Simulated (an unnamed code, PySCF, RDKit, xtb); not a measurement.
# Which structure has the formula BeAlSiH3?, part 2 of 2

Task: start from the formula BeAlSiH3, draw up candidate structures, narrow them down in stages, and characterise the one that lies lowest at 600 K.

xtb, the unnamed code and PySCF; isolated molecules. The steps go on from the part before.

**9. Energies at the top level**

Each finalist gets a single point at CCSD(T)/def2-TZVPP.

c725a, CCSD(T)/def2-TZVPP:

Input file input.yaml:

```yaml
crystal:
  periodic: [false, false, false]
  atoms:
    - {symbol: Al, position_ang: [-0.977301, -1.991217, -0.811741]}
    - {symbol: Be, position_ang: [-2.059162, -0.975308, -3.067822]}
    - {symbol: Si, position_ang: [-0.904335, 0.119055, -1.586761]}
    - {symbol: H, position_ang: [-2.752501, -1.492891, -4.097175]}
    - {symbol: H, position_ang: [-1.265982, -3.289926, 0.059091]}
    - {symbol: H, position_ang: [-2.047396, -0.417790, -0.575047]}
basis:
  gaussian: {orbitals: def2-TZVPP}
correlation: {method: ccsd_t, frozen_orbitals: {Si: 5, Be: 0, H: 0, Al: 5}}
```

Run with:

```bash
$ dft run input.yaml --threads 2 --pin off --max-ram 4350MiB --events-out events.jsonl --progress --plain --runs-dir runs
```

Standard output (excerpt; [...] marks lines left out):

```text
Warning: RAYON_NUM_THREADS=2 ignored (pool sized by the plan → 2); use --threads N
Functional definition: HF
  name "HF"
[...]
878 factors; integrals over basis functions are off by at most 1.1e-3 eV
[...]
mean field -14889.18816165 eV, -547.1675726863 hartree, gradient 2.4e-6 eV, S^2 0.000000; 0 other end points of the search recorded, 0 dependent functions left out
10 core orbitals not correlated, not the lowest: weight in the atoms' cores, before any rotation towards them, 1.000 or more for the frozen orbitals, at most 0.000 for the correlated occupied ones
reference -14889.18816165 eV, -547.1675726863 hartree; 7, 7 occupied and 128, 128 virtual orbitals, 878 factors
second order -7.50285628 eV of doubles, -0.00000000 eV of singles
cycle   1  -8.21735052 eV  change   -7.1e-1 eV  update   8.7e-2
[...]
cycle  11  -8.57792796 eV  change   -5.8e-6 eV  update   1.2e-5
perturbative correction -0.41031142 eV, -0.0150786666 hartree
Total energy: -14898.17640102 eV, -547.4978843910 hartree
```

It took 9 s on 2 threads of Arm Neoverse V1, shared host; peak memory 0.78 GiB.

**10. c880b at CCSD(T)/def2-TZVPP**

Input file input.yaml:

```yaml
crystal:
  periodic: [false, false, false]
  atoms:
    - {symbol: Al, position_ang: [-1.524202, -0.508706, -3.258825]}
    - {symbol: Be, position_ang: [-1.613083, -2.488921, 0.624569]}
    - {symbol: Si, position_ang: [-1.408325, -1.078757, -0.938297]}
    - {symbol: H, position_ang: [-1.724028, -3.333596, 1.654266]}
    - {symbol: H, position_ang: [-1.960823, -1.606561, -4.317966]}
    - {symbol: H, position_ang: [-1.161284, 0.966123, -3.710387]}
basis:
  gaussian:
    orbitals: def2-TZVPP
magnetization:
  spin_polarized: true
  initial_magnetization: 2
correlation:
  method: ccsd_t
  frozen_orbitals: {Si: 5, Be: 0, H: 0, Al: 5}
scf:
  omitted_lower_state_checks: [cluster_reference]
```

Run with:

```bash
$ dft run input.yaml --threads 2 --pin off --max-ram 4350MiB --events-out events.jsonl --progress --plain --runs-dir runs
```

Standard output (excerpt; [...] marks lines left out):

```text
Warning: RAYON_NUM_THREADS=2 ignored (pool sized by the plan → 2); use --threads N
Functional definition: HF
  name "HF"
[...]
883 factors; integrals over basis functions are off by at most 1.3e-3 eV
[...]
mean field -14889.61436660 eV, -547.1832354295 hartree, gradient 7.5e-6 eV, S^2 2.029140; 0 other end points of the search recorded, 0 dependent functions left out
10 core orbitals not correlated, not the lowest: weight in the atoms' cores, before any rotation towards them, 1.000 or more for the frozen orbitals, at most 0.000 for the correlated occupied ones
reference -14889.61436660 eV, -547.1832354295 hartree; 8, 6 occupied and 127, 129 virtual orbitals, 883 factors
second order -6.17427903 eV of doubles, -0.00000000 eV of singles
cycle   1  -7.11624897 eV  change   -9.4e-1 eV  update   8.0e-2
[...]
cycle  11  -7.49111971 eV  change    2.2e-6 eV  update   1.4e-5
perturbative correction -0.23842574 eV, -0.0087619842 hartree
Total energy: -14897.34391205 eV, -547.4672909853 hartree
Checks for a lower state left out: cluster_reference
```

Run time: 32 s. Hardware: 2 threads of Arm Neoverse V1, shared host; peak memory 1.8 GiB.

**11. Putting it together**

Energies in kcal/mol from c725a; G adds the thermal terms to the CCSD(T)/def2-TZVPP energy.

```csv
label,SMILES,spin,PBE0-D4/def2-TZVP,HF/def2-TZVPP,MP2/def2-TZVPP,CCSD(T)/def2-TZVPP,G,share at equilibrium,T1
c725a,[H]1[AlH]2[BeH][Si]12 ‡,singlet,0.0,0.0,0.0,0.0,0.0,100.0 %,0.017
c880b,[BeH][Si][AlH2],triplet,19.8,-9.8,20.8,19.2,16.1,< 0.1 %,0.017
```

‡ marks the bonded skeleton alone, with all bonds drawn single: no Lewis structure was assigned that passes a check against the bond lengths.

Lowest found: c725a, `[H]1[AlH]2[BeH][Si]12` ‡, a singlet of point group C1. Bond lengths: Al1–Si3 2.249 Å, Be2–Si3 2.174 Å, Be2–H4 1.345 Å, Al1–H5 1.590 Å, Si3–H6 1.618 Å. Angles: Al1–Si3–Be2 75.2°, Al1–Si3–H6 56.7°, Be2–Si3–H6 83.3°, Si3–Al1–H5 163.9°, Si3–Be2–H4 171.6°.

```xyz
6

Al   -0.9773   -1.9912   -0.8117
Be   -2.0592   -0.9753   -3.0678
Si   -0.9043    0.1191   -1.5868
H    -2.7525   -1.4929   -4.0972
H    -1.2660   -3.2899    0.0591
H    -2.0474   -0.4178   -0.5750
```

‡ marks the bonded skeleton alone, with all bonds drawn single: no Lewis structure was assigned that passes a check against the bond lengths.

**12. Density, orbitals and dipole (PBE0/def2-TZVPD)**

Input file input.yaml:

```yaml
crystal:
  periodic: [false, false, false]
  atoms:
    - {symbol: Al, position_ang: [-0.977301, -1.991217, -0.811741]}
    - {symbol: Be, position_ang: [-2.059162, -0.975308, -3.067822]}
    - {symbol: Si, position_ang: [-0.904335, 0.119055, -1.586761]}
    - {symbol: H, position_ang: [-2.752501, -1.492891, -4.097175]}
    - {symbol: H, position_ang: [-1.265982, -3.289926, 0.059091]}
    - {symbol: H, position_ang: [-2.047396, -0.417790, -0.575047]}
basis:
  gaussian: {orbitals: def2-TZVPD}
hamiltonian: {xc: {name: PBE0}}
output: {forces: true, orbitals: {seedname: orbitals}}
```

Run with:

```bash
$ dft run input.yaml --threads 2 --pin off --max-ram 4350MiB --events-out events.jsonl --progress --plain --runs-dir runs
```

Standard output (excerpt; [...] marks lines left out):

```text
Warning: RAYON_NUM_THREADS=2 ignored (pool sized by the plan → 2); use --threads N
Functional definition: PBE0
  name "PBE0"
[...]
900 factors; their error is unknown
[...]
mean field -14915.98803604 eV, -548.1524499046 hartree, gradient 3.4e-5 eV, S^2 0.000000; 0 other end points of the search recorded, 0 dependent functions left out
[...]
reference -14915.98807231 eV, -548.1524512374 hartree; 17, 17 occupied and 118, 118 virtual orbitals, 900 factors
Total energy: -14915.98807231 eV, -548.1524512374 hartree
Atom 0 at    -0.977301    -1.991217    -0.811741 Å, force    -0.000062    -0.001722     0.007207 eV/Å
Atom 1 at    -2.059162    -0.975308    -3.067822 Å, force    -0.010303    -0.006946    -0.015061 eV/Å
Atom 2 at    -0.904335     0.119055    -1.586761 Å, force     0.004155     0.010034     0.002292 eV/Å
Atom 3 at    -2.752501    -1.492891    -4.097175 Å, force     0.003276     0.004000     0.002382 eV/Å
Atom 4 at    -1.265982    -3.289926     0.059091 Å, force     0.001190    -0.007367     0.002408 eV/Å
Atom 5 at    -2.047396    -0.417790    -0.575047 Å, force     0.001744     0.002000     0.000774 eV/Å
Dipole moment:     0.154196    -0.241715     0.240215 e Å
```

Wall time 2.5 s (2 threads of Arm Neoverse V1, shared host).

**13. Frequencies after a tight-binding relaxation (GFN2-xTB)**

Input file start.xyz:

```xyz
6
c725a
Al    -0.977301    -1.991217    -0.811741
Be    -2.059162    -0.975308    -3.067822
Si    -0.904335     0.119055    -1.586761
H     -2.752501    -1.492891    -4.097175
H     -1.265982    -3.289926     0.059091
H     -2.047396    -0.417790    -0.575047
```

Run with:

```bash
$ xtb start.xyz --gfn 2 --ohess tight
```

Standard output (excerpt; [...] marks lines left out):

```text
* xtb version 6.7.1
[...]
          :  # basis functions                  27          :
[...]
          :  # electrons                        12          :
[...]
          :  Hamiltonian                  GFN2-xTB          :
[...]
          :  net charge                          0          :
          :  unpaired electrons                  0          :
[...]
   *** convergence criteria satisfied after 24 iterations ***
[...]
   *** GEOMETRY OPTIMIZATION CONVERGED AFTER 19 ITERATIONS ***
[...]
   *** convergence criteria satisfied after 3 iterations ***
[...]
         ::                     SUMMARY                     ::
         :::::::::::::::::::::::::::::::::::::::::::::::::::::
         :: total energy              -4.926282121038 Eh    ::
         :: gradient norm              0.000475161223 Eh/a0 ::
         :: HOMO-LUMO gap              1.574849870027 eV    ::
         ::.................................................::
         :: SCC energy                -4.958752995816 Eh    ::
         :: -> isotropic ES           -0.011142894986 Eh    ::
         :: -> anisotropic ES         -0.016288733052 Eh    ::
         :: -> anisotropic XC         -0.034702336627 Eh    ::
         :: -> dispersion             -0.004911992100 Eh    ::
         :: repulsion energy           0.032470874778 Eh    ::
         :: add. restraining           0.000000000000 Eh    ::
         :: total charge               0.000000000000 e     ::
         :::::::::::::::::::::::::::::::::::::::::::::::::::::
[...]
         6        2.0000           -0.3095575              -8.4235 (HOMO)
         7                         -0.2516832              -6.8486 (LUMO)
[...]
     #   Z          covCN         q      C6AA      α(0)
     1  13          3.476     0.171    97.890    20.161
     2   4          2.633     0.445    14.212     8.703
     3  14          1.815     0.194   194.149    29.611
     4   1          0.884    -0.286    20.298     7.052
     5   1          0.865    -0.142     7.320     4.238
     6   1          0.852    -0.383    44.364    10.437
[...]
          | TOTAL ENERGY               -4.926282120915 Eh   |
          | TOTAL ENTHALPY             -4.899867401931 Eh   |
          | TOTAL FREE ENERGY          -4.933988346373 Eh   |
          | GRADIENT NORM               0.000474962705 Eh/α |
[...]
```

**14. Electronic excitations (TD-CAM-B3LYP/def2-SVPD)**

An in-house driver calls PySCF's response routines at TD-CAM-B3LYP/def2-SVPD; it has no typed input.

Standard output:

```text
coarse grid: 6176 points
cycle   1  E = -548.1124333347  dE =  7.227e-02  |g| = 1.818e-01  |ddm| = 2.497e+00
cycle   2  E = -548.1252313162  dE = -1.280e-02  |g| = 1.220e-01  |ddm| = 6.690e-01
cycle   3  E = -548.1321326743  dE = -6.901e-03  |g| = 3.756e-02  |ddm| = 3.954e-01
cycle   4  E = -548.1329681474  dE = -8.355e-04  |g| = 7.052e-03  |ddm| = 1.078e-01
cycle   5  E = -548.1330058740  dE = -3.773e-05  |g| = 2.243e-03  |ddm| = 2.886e-02
cycle   6  E = -548.1330106137  dE = -4.740e-06  |g| = 7.217e-04  |ddm| = 8.308e-03
final grid: 50960 points
cycle   7  E = -548.1999201299  dE = -4.512e-06  |g| = 6.947e-04  |ddm| = 1.531e-02
cycle   8  E = -548.1999203485  dE = -2.186e-07  |g| = 3.956e-04  |ddm| = 2.836e-03
cycle   9  E = -548.1999204264  dE = -7.784e-08  |g| = 8.290e-05  |ddm| = 1.037e-03
cycle  10  E = -548.1999204352  dE = -8.820e-09  |g| = 4.590e-05  |ddm| = 3.186e-04
cycle  11  E = -548.1999204368  dE = -1.563e-09  |g| = 1.514e-05  |ddm| = 1.628e-04
cycle  12  E = -548.1999204370  dE = -2.482e-10  |g| = 4.155e-06  |ddm| = 4.698e-05
converged SCF energy = -548.1999204370

Static polarisability (au): isotropic 90.179, principal 69.181 91.021 110.336

Singlet excitations
state   eV       nm        f      main configurations
  1   3.1740    390.6   0.00346   H->L 0.89
  2   3.7975    326.5   0.04251   H-1->L 0.68, H->L+1 0.23
  3   4.1255    300.5   0.01144   H->L+1 0.49, H-1->L+1 0.30
  4   4.5096    274.9   0.06041   H-1->L+1 0.35, H->L+2 0.19, H->L+1 0.10
  5   4.6868    264.5   0.00796   H->L+2 0.54, H->L+3 0.21, H-1->L+1 0.15
  6   4.9347    251.2   0.07723   H->L+3 0.39, H-1->L+2 0.30, H->L+2 0.12
  7   4.9992    248.0   0.05227   H-1->L+2 0.58, H->L+3 0.24
  8   5.2328    236.9   0.00496   H-2->L 0.83

Triplet excitations (Tamm-Dancoff, eV): 2.5463 2.7923 3.3357
```

The roots found:

```csv
excited state,energy (eV),strength
1,3.174,0.0035
2,3.797,0.0425
3,4.125,0.0114
4,4.510,0.0604
5,4.687,0.0080
6,4.935,0.0772
7,4.999,0.0523
8,5.233,0.0050
```

**15. NMR shieldings (GIAO PBE0/pcSseg-1)**

An in-house driver calls PySCF's response routines at GIAO PBE0/pcSseg-1; it has no typed input.

Standard output:

```text
coarse grid: 6176 points
cycle   1  E = -548.0806899567  dE =  4.853e-02  |g| = 1.911e-01  |ddm| = 2.550e+00
cycle   2  E = -548.0710193106  dE =  9.671e-03  |g| = 2.371e-01  |ddm| = 8.305e-01
cycle   3  E = -548.0966860901  dE = -2.567e-02  |g| = 5.899e-02  |ddm| = 6.280e-01
cycle   4  E = -548.0982809778  dE = -1.595e-03  |g| = 1.283e-02  |ddm| = 1.762e-01
cycle   5  E = -548.0983555872  dE = -7.461e-05  |g| = 3.820e-03  |ddm| = 4.515e-02
cycle   6  E = -548.0983634910  dE = -7.904e-06  |g| = 5.445e-04  |ddm| = 1.260e-02
final grid: 50960 points
cycle   7  E = -548.1055299464  dE = -6.163e-06  |g| = 1.688e-03  |ddm| = 1.017e-02
cycle   8  E = -548.1055293130  dE =  6.334e-07  |g| = 1.700e-03  |ddm| = 7.222e-03
cycle   9  E = -548.1055303695  dE = -1.057e-06  |g| = 5.776e-04  |ddm| = 5.367e-03
cycle  10  E = -548.1055305312  dE = -1.617e-07  |g| = 4.809e-05  |ddm| = 1.368e-03
cycle  11  E = -548.1055305321  dE = -8.687e-10  |g| = 1.852e-05  |ddm| = 1.543e-04
converged SCF energy = -548.1055305321

GIAO shielding tensors (ppm)
atom      isotropic    diamagn.    paramagn.     s11        s22        s33       span
  0 Al     278.986     794.440    -515.454     -6.953     76.245    767.664    774.617
  1 Be      61.004     153.556     -92.552      7.635     28.199    147.178    139.543
  2 Si     503.106     876.861    -373.756    272.025    505.814    731.477    459.452
  3 H       27.540      28.677      -1.136     24.779     25.278     32.565      7.786
  4 H       25.230      27.903      -2.674     20.229     20.545     34.915     14.686
  5 H       32.295      26.145       6.150     30.365     31.735     34.784      4.419
```

Isotropic shieldings (absolute, not shifts):

```csv
atoms,shielding (ppm)
Al1,279.0
Be2,61.0
Si3,503.1
H4,27.54
H5,25.23
H6,32.29
```

**16. The cation at the same geometry (PBE0/def2-TZVPD)**

Changes to input.yaml since step 12:

```diff
@@ -11,3 +11,4 @@
   gaussian: {orbitals: def2-TZVPD}
-hamiltonian: {xc: {name: PBE0}}
-output: {forces: true, orbitals: {seedname: orbitals}}
+total_charge: 1
+magnetization: {spin_polarized: true, initial_magnetization: 1}
+hamiltonian: {xc: pbe0}
```

Run with:

```bash
$ dft run input.yaml --threads 2 --pin off --max-ram 4350MiB --events-out events.jsonl --progress --plain --runs-dir runs
```

Standard output:

```text
Warning: RAYON_NUM_THREADS=2 ignored (pool sized by the plan → 2); use --threads N
Functional definition: PBE0
  name "PBE0"
  parameter a = 0.25
  parameter kappa = 0.804
  parameter beta = 0.06672455060314922
  exchange = (1 - a)*pbe_x(kappa = kappa, mu = beta*pi^2/3) + a*exact_x
  correlation = pbe_c(beta = beta)
900 factors; their error is unknown
mean field evaluation 1: about -14905.1189 eV, gradient 1.6e1 eV
mean field evaluation 2: about -14906.1236 eV, gradient 1.2e1 eV
mean field evaluation 4: about -14907.2302 eV, gradient 7.9e-1 eV
mean field evaluation 8: about -14907.3255 eV, gradient 4.4e-1 eV
mean field evaluation 16: about -14907.4406 eV, gradient 1.8e-4 eV
mean field -14907.44058910 eV, -547.8383370233 hartree, gradient 1.8e-5 eV, S^2 0.761216; 2 other end points of the search recorded, 0 dependent functions left out
reference -14907.44062137 eV, -547.8383382092 hartree; 17, 16 occupied and 118, 119 virtual orbitals, 900 factors
Total energy: -14907.44062137 eV, -547.8383382092 hartree
```

Wall time 6.9 s (2 threads of Arm Neoverse V1, shared host).

Difference from the parent: 8.55 eV.

**17. The anion at the same geometry (PBE0/def2-TZVPD)**

Changes to input.yaml since step 16:

```diff
@@ -11,4 +11,5 @@
   gaussian: {orbitals: def2-TZVPD}
-total_charge: 1
+total_charge: -1
 magnetization: {spin_polarized: true, initial_magnetization: 1}
 hamiltonian: {xc: pbe0}
+scf: {lower_state_search: off}
```

Run with:

```bash
$ dft run input.yaml --threads 2 --pin off --max-ram 4350MiB --events-out events.jsonl --progress --plain --runs-dir runs
```

Standard output (excerpt; [...] marks lines left out):

```text
Warning: RAYON_NUM_THREADS=2 ignored (pool sized by the plan → 2); use --threads N
Functional definition: PBE0
  name "PBE0"
[...]
900 factors; their error is unknown
[...]
mean field -14916.72984543 eV, -548.1797108969 hartree, gradient 5.3e-6 eV, S^2 0.759285; 0 other end points of the search recorded, 0 dependent functions left out
reference -14916.72988912 eV, -548.1797125025 hartree; 18, 17 occupied and 117, 118 virtual orbitals, 900 factors
Total energy: -14916.72988912 eV, -548.1797125025 hartree
Checks for a lower state left out: stability, starts, cluster_reference, orbital_swaps, neighbouring_geometries, increment
```

Run time: 2.7 s. Hardware: 2 threads of Arm Neoverse V1, shared host.

Parent less the species with the added electron: 0.74 eV.

**18. The triplet at the same geometry (PBE0/def2-TZVPD)**

Changes to input.yaml since step 17:

```diff
@@ -11,5 +11,3 @@
   gaussian: {orbitals: def2-TZVPD}
-total_charge: -1
-magnetization: {spin_polarized: true, initial_magnetization: 1}
+magnetization: {spin_polarized: true, initial_magnetization: 2}
 hamiltonian: {xc: pbe0}
-scf: {lower_state_search: off}
```

Run with:

```bash
$ dft run input.yaml --threads 2 --pin off --max-ram 4350MiB --events-out events.jsonl --progress --plain --runs-dir runs
```

Standard output:

```text
Warning: RAYON_NUM_THREADS=2 ignored (pool sized by the plan → 2); use --threads N
Functional definition: PBE0
  name "PBE0"
  parameter a = 0.25
  parameter kappa = 0.804
  parameter beta = 0.06672455060314922
  exchange = (1 - a)*pbe_x(kappa = kappa, mu = beta*pi^2/3) + a*exact_x
  correlation = pbe_c(beta = beta)
900 factors; their error is unknown
mean field evaluation 1: about -14912.4058 eV, gradient 1.1e1 eV
mean field evaluation 2: about -14912.9456 eV, gradient 8.4e0 eV
mean field evaluation 4: about -14913.5324 eV, gradient 8.9e-1 eV
mean field evaluation 8: about -14913.5648 eV, gradient 1.7e-1 eV
mean field evaluation 16: about -14913.5894 eV, gradient 2.3e-2 eV
mean field evaluation 32: about -14913.5896 eV, gradient 3.7e-5 eV
mean field -14913.58955079 eV, -548.0643071975 hartree, gradient 8.9e-6 eV, S^2 2.018377; 4 other end points of the search recorded, 0 dependent functions left out
reference -14913.58958835 eV, -548.0643085778 hartree; 18, 16 occupied and 117, 119 virtual orbitals, 900 factors
Total energy: -14913.58958835 eV, -548.0643085778 hartree
```

Run time: 11 s. Hardware: 2 threads of Arm Neoverse V1, shared host.

It lies 2.40 eV above the singlet.

**19. Stability of the closed-shell solution (PBE0/def2-SVP)**

Input file job.py:

```python
from pyscf import gto, dft

mol = gto.M(
    atom='''
Al      -0.977301      -1.991217      -0.811741
Be      -2.059162      -0.975308      -3.067822
Si      -0.904335       0.119055      -1.586761
H       -2.752501      -1.492891      -4.097175
H       -1.265982      -3.289926       0.059091
H       -2.047396      -0.417790      -0.575047
''',
    basis='def2-svp',
    verbose=3,
    max_memory=3100,
)

calc0 = dft.RKS(mol)
calc0.xc = 'pbe0'
calc0 = calc0.density_fit(auxbasis='def2-universal-jkfit')
calc0.grids.level = 3
calc0.max_cycle = 100
calc0.kernel()
if not calc0.converged:
    calc0 = calc0.newton().run(calc0.mo_coeff, calc0.mo_occ)

e_final = calc0.e_tot
print('Final energy', e_final)
mo_i, mo_e, stable_i, stable_e = calc0.stability(internal=True, external=True, return_status=True)
print('stable: internal', stable_i, 'external', stable_e)
```

Run with:

```bash
$ OMP_NUM_THREADS=2 python job.py
```

Standard output:

```text
converged SCF energy = -547.950279907588
Final energy -547.950279907588
<class 'pyscf.df.df_jk.DFRKS'> wavefunction is stable in the internal stability analysis
<class 'pyscf.df.df_jk.DFRKS'> wavefunction is stable in the real -> complex stability analysis
<class 'pyscf.df.df_jk.DFRKS'> wavefunction is stable in the RHF/RKS -> UHF/UKS stability analysis
stable: internal True external True
```

**20. Summary of results**

The summary covers parts 1 to 2.

| quantity | value |
| --- | --- |
| lowest structure found | [H]1[AlH]2[BeH][Si]12 ‡, singlet, C1 |
| next finalist | [BeH][Si][AlH2], triplet, 16.1 kcal/mol higher in G |
| share at equilibrium, among the finalists | 100.0 % |
| funnel | 37 starts, 21 minima at GFN2-xTB, 11 screening runs, 3 relaxed, 2 ranked |
| harmonic wavenumbers, lowest and highest (PBE0-D4/def2-TZVP) | 200 and 2081 cm⁻¹ |
| rotational constants, same geometry | 0.3915, 0.1986, 0.1359 cm⁻¹ |
| dipole moment (PBE0/def2-TZVPD) | 1.80 D |
| HOMO energy (PBE0/def2-TZVPD) | -6.67 eV |
| LUMO energy (PBE0/def2-TZVPD) | -2.28 eV |
| HOMO–LUMO gap (PBE0/def2-TZVPD) | 4.39 eV |
| lowest excitation (TD-CAM-B3LYP/def2-SVPD) | 3.17 eV (f = 0.003) |
| strongest of the states computed, same level | 4.93 eV (f = 0.077) |
| lowest triplet excitation, same level, Tamm-Dancoff | 2.55 eV |
| vertical ionisation energy | 8.55 eV |
| vertical electron affinity | 0.74 eV |
| vertical triplet less singlet | +2.40 eV |

**Reading.** `[H]1[AlH]2[BeH][Si]12` ‡ comes out lowest. Among the finalists first place is clear (16.1 kcal/mol); structures outside the list aren't covered. PBE0-D4/def2-TZVP and MP2/def2-TZVPP already put its bonding pattern lowest among the structures in one piece; HF/def2-TZVPP favours the triplet [BeH][Si][AlH2]. Lowest found is not proven lowest: the search is finite, and each finalist counts with one conformer. Patterns outside the rules of the enumeration were met only by chance. The lowest isomer need not be the one that is made and kept in a bottle, which depends on barriers.

‡ marks the bonded skeleton alone, with all bonds drawn single: no Lewis structure was assigned that passes a check against the bond lengths.
